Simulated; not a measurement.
# MnPt3: one candidate structure, part 2 of 3

Where does MnPt3 go from the start given, Ni3Sn (D0_19) type (P6_3/mmc, No. 194)?

DFT PBE, scalar-relativistic, plane waves, PAW.

## (3) Coarse relaxation

input.yaml reads:

```yaml
crystal:
  lattice:
    - [5.5577381698, 0.0, 0.0]
    - [-2.7788690849, 4.8131424426, 0.0]
    - [0.0, 0.0, 4.4609423976]
  atoms:
    - { symbol: Mn, position: [0.3333333333, 0.6666666667, 0.25], spin: 4.12 }
    - { symbol: Mn, position: [0.6666666667, 0.3333333333, 0.75], spin: 4.12 }
    - { symbol: Pt, position: [0.833, 0.666, 0.25], spin: 0.15 }
    - { symbol: Pt, position: [0.167, 0.833, 0.75], spin: 0.15 }
    - { symbol: Pt, position: [0.334, 0.167, 0.25], spin: 0.15 }
    - { symbol: Pt, position: [0.167, 0.334, 0.75], spin: 0.15 }
    - { symbol: Pt, position: [0.833, 0.167, 0.25], spin: 0.15 }
    - { symbol: Pt, position: [0.666, 0.833, 0.75], spin: 0.15 }
basis:
  ecutwfc: 420
kpoints:
  mp_grid: { grid: [6, 6, 4] }
hamiltonian:
  xc: pbe
scf:
  occupations: { method: gaussian, width: 0.1 }
  lower_state_search: "off"
output:
  forces: true
  stress: true
  eigenvalues: true
  populations: true
magnetization:
  spin_polarized: true
relax:
  adjacent_minimum: "off"
  f_tol: 0.04
  max_steps: 70
  cell: { stress_tol: 0.4 }
```

Run with:

```sh
dft run input.yaml --threads 1 --pin off --max-ram 2560MiB --backend cpu --events-out ev --progress --plain --runs-dir out
```

The program printed:

```text
Warning: RAYON_NUM_THREADS=1 ignored (pool sized by the plan → 1); use --threads N
Engine: dft, x86_64-unknown-linux-gnu
Pseudopotentials: kind: paw
Pseudopotential: Mn, paw, valence charge 15, recommended cutoff 420 eV (normal), Mn.paw
Pseudopotential: Pt, paw, valence charge 18, recommended cutoff 420 eV (normal), Pt.paw
Functional definition: PBE
  parameter kappa = 0.804
  parameter beta = 0.06672455060314922
  exchange = pbe_x(kappa = kappa, mu = beta*pi^2/3)
  correlation = pbe_c(beta = beta)
Crystal: 8 atoms, lattice volume = 119.331 Å³
Basis set: ecut = 420 eV, 2331 PW (Γ), exchange–correlation on 80×80×60 points (8 copies of the dense FFT grid, shifted against one another)
Bands: 89, of which v1, the nominal top of the filled ones, is band 69 counted from 1 (68 counted from 0)
Symmetry: 24 space group operations
Space group: P63/mmc (ITA 194), of the structure as read, at distance tolerance 4.9e-5 Å
Magnetic group: BNS 194.263 (UNI 1493), of the structure as read, at distance tolerance 4.9e-5 Å
k-points: 21 of 144
Non-local potential: Mn, projectors of the file, l = 0: 3, l = 1: 2, l = 2: 3, l = 3: 1
Non-local potential: Pt, projectors of the file, l = 0: 3, l = 1: 2, l = 2: 2, l = 3: 1
PAW form: soft (Blöchl's): semilocal exchange-correlation on the pseudo side does not see the compensation charge
PAW one-centre angular grid: Mn, 590 points (default); XC on 64 Gauss nodes
PAW one-centre angular grid: Pt, 590 points (default); XC on 64 Gauss nodes
Initial density: superposition of atomic densities (chi_scale 0.1, normalization cell, long waves kept (reshape's long-wave potential 0.01 eV rms))
Starting moments: Σ|m| = 9.14 μB on 8 of 8 sites
Initial wavefunctions: pseudopotential atomic-orbital guess
Functional: x = pbe(κ = 0.804, μ = 0.2195149727645171), c = pbe(β = 0.06672455060314922)
SCF iter   1: F=—  HF=-82967.665390 eV  |F-HF|=—  |Δ(HF+E_count)|=         —  Δρ=3.84e-1 (↑1.24e-1 ↓3.84e-1)  dr2=4.09e2  dr2_m=2.52e1  M=3.185 μB ∫|m|=3.280 μB  β_m=0.30  ethr=3.10e-3  ⟨swp⟩=5.1  Hψ=11546  notcnv=0  defer=111
preconditioner: auto → Kerker (q_TF=auto, 2.795 Å⁻¹)  [metal: Δε(μ)=0.005 eV  Ē_g=8.795 eV  σ=0.100 eV  W_gap=0.03  n_scr=44 (ndim 8)  ℏωp=29.2 eV  f_vac=0.000  D(μ)=17.47/eV (n_scr^D=276)]
spin=Collinear: Kerker preconditioning applied to the charge; magnetization (m = ρ↑ − ρ↓) channel mixes plain (no charge-response kernel on spin).
SCF iter   2: F=—  HF=-82949.344541 eV  |F-HF|=—  |Δ(HF+E_count)|=    1.83e1  Δρ=2.24e-1 (↑2.24e-1 ↓1.03e-1)  dr2=1.15e2  dr2_m=4.38e0  M=4.730 μB ∫|m|=4.832 μB  β_m=0.30  ethr=3.10e-3  ⟨swp⟩=4.0  Hψ=8231  notcnv=0  defer=436
SCF iter   3: F=—  HF=-82938.722189 eV  |F-HF|=—  |Δ(HF+E_count)|=    1.06e1  Δρ=4.73e-2 (↑3.74e-2 ↓4.73e-2)  dr2=7.60e0  dr2_m=8.39e-1  M=7.535 μB ∫|m|=7.683 μB  β_m=1.00  ethr=3.10e-3  ⟨swp⟩=3.9  Hψ=7881  notcnv=0  defer=435
SCF iter   4: F=—  HF=-82937.578483 eV  |F-HF|=—  |Δ(HF+E_count)|=    1.14e0  Δρ=3.44e-2 (↑3.44e-2 ↓2.14e-2)  dr2=8.28e-1  dr2_m=6.32e-1  M=8.151 μB ∫|m|=8.444 μB  β_m=0.30  ethr=3.10e-3  ⟨swp⟩=2.9  Hψ=6738  notcnv=0  defer=438
SCF iter   5: F=—  HF=-82937.570295 eV  |F-HF|=—  |Δ(HF+E_count)|=   8.19e-3  Δρ=2.18e-2 (↑8.78e-3 ↓2.18e-2)  dr2=3.43e-1  dr2_m=2.01e-1  M=7.970 μB ∫|m|=8.334 μB  β_m=0.30  ethr=6.00e-4  ⟨swp⟩=2.6  Hψ=5994  notcnv=0  defer=438
SCF iter   6: F=—  HF=-82937.703389 eV  |F-HF|=—  |Δ(HF+E_count)|=   1.33e-1  Δρ=1.69e-2 (↑1.69e-2 ↓1.32e-2)  dr2=4.41e-2  dr2_m=2.45e-1  M=8.123 μB ∫|m|=8.514 μB  β_m=0.30  ethr=2.48e-4  ⟨swp⟩=2.3  Hψ=5790  notcnv=0  defer=436
Mixer restart at iter 6: flushing history
spin-set hold released at iteration 6 (site moments contracting): the magnetisation degrees of freedom join the quasi-Newton model from the next iteration; the mixer history was flushed
SCF iter   7: F=—  HF=-82937.790704 eV  |F-HF|=—  |Δ(HF+E_count)|=   8.73e-2  Δρ=1.39e-2 (↑1.20e-2 ↓1.39e-2)  dr2=9.34e-3  dr2_m=1.82e-1  M=8.221 μB ∫|m|=8.605 μB  β_m=0.65  ethr=3.19e-5  ⟨swp⟩=1.8  Hψ=3943  notcnv=0  defer=436
SCF iter   8: F=—  HF=-82937.959888 eV  |F-HF|=—  |Δ(HF+E_count)|=   1.69e-1  Δρ=1.60e-2 (↑1.60e-2 ↓5.13e-3)  dr2=5.43e-1  dr2_m=3.83e-2  M=8.331 μB ∫|m|=8.787 μB  β_m=0.61  ethr=6.77e-6  ⟨swp⟩=2.6  Hψ=6848  notcnv=0  defer=436
SCF iter   9: F=—  HF=-82937.916245 eV  |F-HF|=—  |Δ(HF+E_count)|=   4.36e-2  Δρ=1.15e-3 (↑1.15e-3 ↓1.14e-3)  dr2=7.12e-4  dr2_m=1.18e-3  M=8.408 μB ∫|m|=8.856 μB  β_m=0.63  ethr=6.77e-6  ⟨swp⟩=2.5  Hψ=7025  notcnv=0  defer=436
SCF iter  10: F=—  HF=-82937.919538 eV  |F-HF|=—  |Δ(HF+E_count)|=   3.29e-3  Δρ=5.40e-4 (↑5.07e-4 ↓5.40e-4)  dr2=1.94e-4  dr2_m=2.56e-4  M=8.376 μB ∫|m|=8.818 μB  β_m=0.82  ethr=5.16e-7  ⟨swp⟩=2.0  Hψ=6122  notcnv=0  defer=436
SCF iter  11: F=—  HF=-82937.919702 eV  |F-HF|=—  |Δ(HF+E_count)|=   1.64e-4  Δρ=2.82e-4 (↑2.82e-4 ↓2.61e-4)  dr2=2.78e-4  dr2_m=3.44e-5  M=8.355 μB ∫|m|=8.801 μB  β_m=0.91  ethr=1.41e-7  ⟨swp⟩=2.0  Hψ=5881  notcnv=0  defer=436
SCF iter  12: F=—  HF=-82937.919701 eV  |F-HF|=—  |Δ(HF+E_count)|=   1.14e-6  Δρ=8.75e-5 (↑8.75e-5 ↓3.73e-5)  dr2=8.01e-6  dr2_m=2.94e-6  M=8.342 μB ∫|m|=8.789 μB  β_m=0.95  ethr=1.41e-7  ⟨swp⟩=2.0  Hψ=4538  notcnv=0  defer=436
SCF iter  13: F=—  HF=-82937.919697 eV  |F-HF|=—  |Δ(HF+E_count)|=   3.29e-6  Δρ=4.54e-5 (↑4.54e-5 ↓3.38e-5)  dr2=8.49e-6  dr2_m=2.29e-7  M=8.338 μB ∫|m|=8.786 μB  β_m=0.98  ethr=5.81e-9  ⟨swp⟩=1.8  Hψ=4360  notcnv=0  defer=436
iter 14 did not close the SCF: its close was put off until two iterations running show no level that it waits for move by more than its bar (scf_convergence_deferred on its scf_iter line)
SCF iter  14: F=-82937.919697 eV  HF=-82937.919697 eV  |F-HF|=5.80e-8  |Δ(HF+E_count)|=   5.79e-7  Δρ=8.06e-6 (↑6.90e-6 ↓8.06e-6)  dr2=8.28e-8  dr2_m=5.03e-8  M=8.337 μB ∫|m|=8.784 μB  β_m=0.99  ethr=7.25e-11  ⟨swp⟩=9.6  Hψ=19275  notcnv=0
iter 15 did not close the SCF: its close was put off until two iterations running show no level that it waits for move by more than its bar (scf_convergence_deferred on its scf_iter line)
SCF iter  15: F=-82937.919697 eV  HF=-82937.919697 eV  |F-HF|=5.84e-9  |Δ(HF+E_count)|=   2.14e-8  Δρ=1.96e-6 (↑1.96e-6 ↓1.63e-6)  dr2=7.35e-9  dr2_m=7.45e-10  M=8.336 μB ∫|m|=8.783 μB  β_m=0.99  ethr=6.00e-11  ⟨swp⟩=2.0  Hψ=10628  notcnv=0
SCF iter  16: F=-82937.919697 eV  HF=-82937.919697 eV  |F-HF|=5.15e-9  |Δ(HF+E_count)|=  2.62e-10  Δρ=1.89e-6 (↑1.89e-6 ↓3.86e-7)  dr2=5.73e-9  dr2_m=7.52e-10  M=8.336 μB ∫|m|=8.783 μB  ethr=5.32e-12  ⟨swp⟩=1.0  Hψ=9861  notcnv=0
SCF 1 converged in 16 iterations: F = -82937.919697 eV  dr2 = 5.73e-9
relax step   1: F+E_penalty+E_count = -82937.91969675 eV  Δ(F+E_penalty+E_count) = +0.000e0 eV  max|allowed force component| = 5.093e-2 eV/Å  Δτ_max = 0.0000 Å  P = +4.686 GPa  Ω = 119.331 Å³  (16 SCF iters, dr2 threshold 1.00e-7 eV, accepted)
[... 20 lines left out ...]
relax step   2: F+E_penalty+E_count = -82937.92603461 eV  Δ(F+E_penalty+E_count) = -6.338e-3 eV  max|allowed force component| = 1.568e-1 eV/Å  Δτ_max = 0.0048 Å  P = -5.036 GPa  Ω = 125.074 Å³  energy of the carried Pulay correction = -2.770e-3 eV  (10 SCF iters, dr2 threshold 8.00e-7 eV, accepted)
[... 13 lines left out ...]
relax step   3: F+E_penalty+E_count = -82937.97980133 eV  Δ(F+E_penalty+E_count) = -5.377e-2 eV  max|allowed force component| = 2.603e-2 eV/Å  Δτ_max = 0.0046 Å  P = -0.615 GPa  Ω = 122.253 Å³  energy of the carried Pulay correction = -1.426e-3 eV  (7 SCF iters, dr2 threshold 8.00e-7 eV, accepted)
[... 11 lines left out ...]
relax step   4: F+E_penalty+E_count = -82937.98188412 eV  Δ(F+E_penalty+E_count) = -2.083e-3 eV  max|allowed force component| = 6.553e-4 eV/Å  Δτ_max = 0.0011 Å  P = +0.007 GPa  Ω = 121.894 Å³  energy of the carried Pulay correction = -1.253e-3 eV  (6 SCF iters, dr2 threshold 8.00e-7 eV, accepted)
[... 11 lines left out ...]
relax step   5: F+E_penalty+E_count = -82937.98300792 eV  Δ(F+E_penalty+E_count) = -1.124e-3 eV  max|allowed force component| = 5.393e-4 eV/Å  Δτ_max = 0.0000 Å  P = -0.000 GPa  Ω = 121.894 Å³  stress off target by 2.96e-1 GPa  SCF on the basis re-selected at this cell (its energy is not comparable with the rows above)  (5 SCF iters)
basis re-selected at this cell: Δ(F+E_penalty+E_count) = -1.124e-3 eV, ΔP = -0.007 GPa vs the last step (what re-selecting the basis moved, of the pressure what is left beyond the Pulay correction that the steps carried, after the strain that the cell walked since its last selection, with what the two solves' SCF thresholds leave and, on support functions, any second-order correction that the steps lacked; it is no measure of the basis error at this ecutwfc). The dense FFT grid was sized anew with the basis: this SCF ran on 40×40×32 points, the steps before it on 40×40×30, so part of this shift can come from that change (see relax.cell in the input reference). This SCF's stress stands 2.96e-1 GPa from its target on what of the cell is left free (relax.cell.stress_tol is 4.00e-1 GPa) and its largest allowed force component is 5.39e-4 eV/Å (relax.f_tol is 4.00e-2 eV/Å): within both
SCF converged after 5 iterations
Magnetization: 8.5677 μB (73.2839 up, 64.7161 down)
Absolute magnetization: 8.9846 μB (∫|ρ↑−ρ↓|, with the PAW one-centre terms)
Spin contamination: 0.5546 ħ² per cell (⟨S²⟩ above its minimum at these occupations)
Per-site moments (μB) at R_I (Å): [(3.8020871362221436, 1.1453753322175655), (3.802087136222144, 1.1453753322175655), (0.1519198674349924, 1.143669884278762), (0.15191986743499328, 1.143669884278762), (0.1519198674349939, 1.1436698842787616), (0.15191986743499325, 1.143669884278762), (0.1519198674349939, 1.1436698842787616), (0.15191986743499225, 1.1436698842787623)]
Free energy (F): -82937.983008 eV
Harris-Foulkes:  -82937.983008 eV  (|F-HF|=1.53e-9)
Internal energy: -82937.931091 eV  (E = F + TS)
E sigma→0 (E₀):  -82937.957050 eV
Entropy (-TS):   -0.051917 eV (-6.490 meV/atom)
Fermi energy:    20.697269 eV
--- Per-component energies (eV) ---
  E_band       = -1343.316534
  E_kinetic    = 4426.913489
  E_local      = -12796.449658  (includes V_loc(G=0)·N_el)
  E_nonlocal   = 1692.208704
  E_hartree    = 4889.482015
  E_xc         = -1796.322382
  E_vxc        = -2105.630853  (∫ρ·V_xc dr)
  E_paw        = -59331.230123  (= ΣΔE_a)
  E_vpaw       = -2339.328524  (= ΣTr[D̂ρ^β])
  E_aug_tail   = 0.001178  (compensation charges beyond the density's cutoff)
  E_ewald      = -20022.534315
  E_smearing   = -0.051917  (= −TS)
  E_closure    = -0.000000  (closes the sum)
  Σ components = -82937.983008   (vs F -82937.983008, Δ=0.00e0)
--- Forces (eV/Å), atoms counted from 1 ---
  atom   1  Mn     0.00000000    -0.00000000     0.00000000
  atom   2  Mn    -0.00000000     0.00000000    -0.00000000
  atom   3  Pt    -0.00000000    -0.00053931     0.00000000
  atom   4  Pt     0.00046706    -0.00026965     0.00000000
  atom   5  Pt     0.00046706     0.00026965    -0.00000000
  atom   6  Pt    -0.00000000     0.00053931    -0.00000000
  atom   7  Pt    -0.00046706     0.00026965     0.00000000
  atom   8  Pt    -0.00046706    -0.00026965     0.00000000
  max |Σ_I F_I| component: 1.28e-17 eV/Å
--- Stress (GPa, compression-positive) ---
       -0.148433       0.000000       0.000000
        0.000000      -0.148433      -0.000000
        0.000000      -0.000000       0.295726
  P = ⅓ Tr σ = -0.0004 GPa (-0.004 kbar)
--- Band table (eV; the first three rows and the last of 42) ---
  k-point 0 ↑: bands = ["-77.6596", "-77.6394", "-77.6382", "-77.6382", "-77.6282", "-77.6282", "-60.2773", "-60.2771", "-32.1033", "-32.0388", "-32.0151", "-31.9828", "-31.9828", "-31.9642", "-31.9642", "-31.9028", "-31.9028", "-31.8625", "-31.7613", "-31.7580", "-31.7580", "-31.7524", "-31.7524", "-31.7446", "-31.7446", "-31.7176", "-29.0206", "-29.0206", "-29.0203", "-29.0203", "-29.0006", "-29.0004", "11.2145", "14.1105", "14.5298", "14.6697", "14.6697", "14.7283", "14.7316", "14.7316", "14.7886", "15.4451", "15.4451", "17.0801", "17.2557", "17.2557", "17.3088", "17.4260", "17.4980", "17.4980", "17.7651", "17.7651", "17.9850", "17.9850", "17.9856", "17.9856", "18.0199", "18.0199", "18.3218", "18.3723", "18.6080", "18.6080", "20.2038", "20.2038", "20.2515", "20.2982", "20.2982", "20.4070", "20.4070", "20.4881", "20.4881", "20.8138", "20.9103", "21.1110", "22.1956", "22.7388", "22.7388", "23.6356", "24.0695", "24.0695", "26.4326", "28.0565", "28.0565", "28.9881", "29.4962", "29.5962", "29.5962", "30.6902", "30.6902"]
[... 3 lines left out ...]
--- Relaxed structure (4 steps of the walk, 4 accepted, 1 SCFs on fresh bases) ---
  F+E_penalty+E_count = -82937.98300792 eV   max|allowed force component| = 5.393e-4 eV/Å   (the final SCF, on the basis selected at the relaxed cell)
  cell:  # Å, volume = 121.8944 Å³
    - [5.553332893071722, 6.52241886772036e-34, 6.341240565839238e-34]
    - [-2.776666446535861, 4.809327361071842, -4.268955367224656e-34]
    - [4.362706250436069e-35, -1.017964791768416e-34, 4.564000518552085]
  atoms:
    - { symbol: Mn, position: [0.33333333333333326, 0.6666666666666666, 0.24999999999999997] }
    - { symbol: Mn, position: [0.6666666666666667, 0.33333333333333326, 0.7499999999999999] }
    - { symbol: Pt, position: [0.8330852304481862, 0.6661704608963723, 0.24999999999999997] }
    - { symbol: Pt, position: [0.16691476955181392, 0.8330852304481862, 0.7499999999999999] }
    - { symbol: Pt, position: [0.33382953910362767, 0.16691476955181384, 0.24999999999999997] }
    - { symbol: Pt, position: [0.16691476955181384, 0.33382953910362767, 0.7499999999999999] }
    - { symbol: Pt, position: [0.8330852304481859, 0.16691476955181384, 0.24999999999999997] }
    - { symbol: Pt, position: [0.6661704608963723, 0.8330852304481862, 0.7499999999999999] }
--- Löwdin populations: 8 sites ---
  site symbol       q [e]    m [muB]
     0     Mn     14.4174     3.9388
     1     Mn     14.4174     3.9388
     2     Pt     17.9823     0.1299
     3     Pt     17.9823     0.1299
     4     Pt     17.9823     0.1299
     5     Pt     17.9823     0.1299
     6     Pt     17.9823     0.1299
     7     Pt     17.9823     0.1299
  spilling = 0.009214 (of n_electrons = 138.000000)
```

Run time: 66 s. Hardware: 1 thread of AMD EPYC 9R45 (Zen 5), shared host; peak memory 0.7 GiB.

The steps of the relaxation:

```csv
step,energy from step 1 (eV/cell),largest force component (eV/Å),pressure (GPa),volume (Å³)
1,0.0000,0.0509,4.69,119.33
2,-0.0063,0.1568,-5.04,125.07
3,-0.0601,0.0260,-0.61,122.25
4,-0.0622,0.0007,0.01,121.89
5,-0.0633,0.0005,0.00,121.89
```

Step 1 is the start. Step 5 repeats the geometry before it on a plane-wave basis chosen anew for that cell, so its energy need not be comparable with the rows above.

|  | before | after | change |
| --- | --- | --- | --- |
| a (Å) | 5.558 | 5.553 | -0.1 % |
| b (Å) | 5.558 | 5.553 | -0.1 % |
| c (Å) | 4.461 | 4.564 | +2.3 % |
| volume (Å³/atom) | 14.92 | 15.24 | +2.1 % |
| shortest distance (Å) | 2.746 | 2.773 | +1.0 % |
| space group (0.01 Å) | P6_3/mmc | P6_3/mmc | same |

Forces and stress were held to the start's 24 operations: a distortion of lower symmetry was not tested.

Per atom:

| atom | moment in the atom's sphere (μB) | Löwdin electrons |
| --- | --- | --- |
| Mn1 | 3.80 | 14.42 |
| Mn2 | 3.80 | 14.42 |
| Pt3 | 0.15 | 17.98 |
| Pt4 | 0.15 | 17.98 |
| Pt5 | 0.15 | 17.98 |
| Pt6 | 0.15 | 17.98 |
| Pt7 | 0.15 | 17.98 |
| Pt8 | 0.15 | 17.98 |

The Löwdin counts miss 1.27 of the 138 electrons, which the atomic orbitals do not span, so they are no charges.

(Continued in part 3 of 3.)
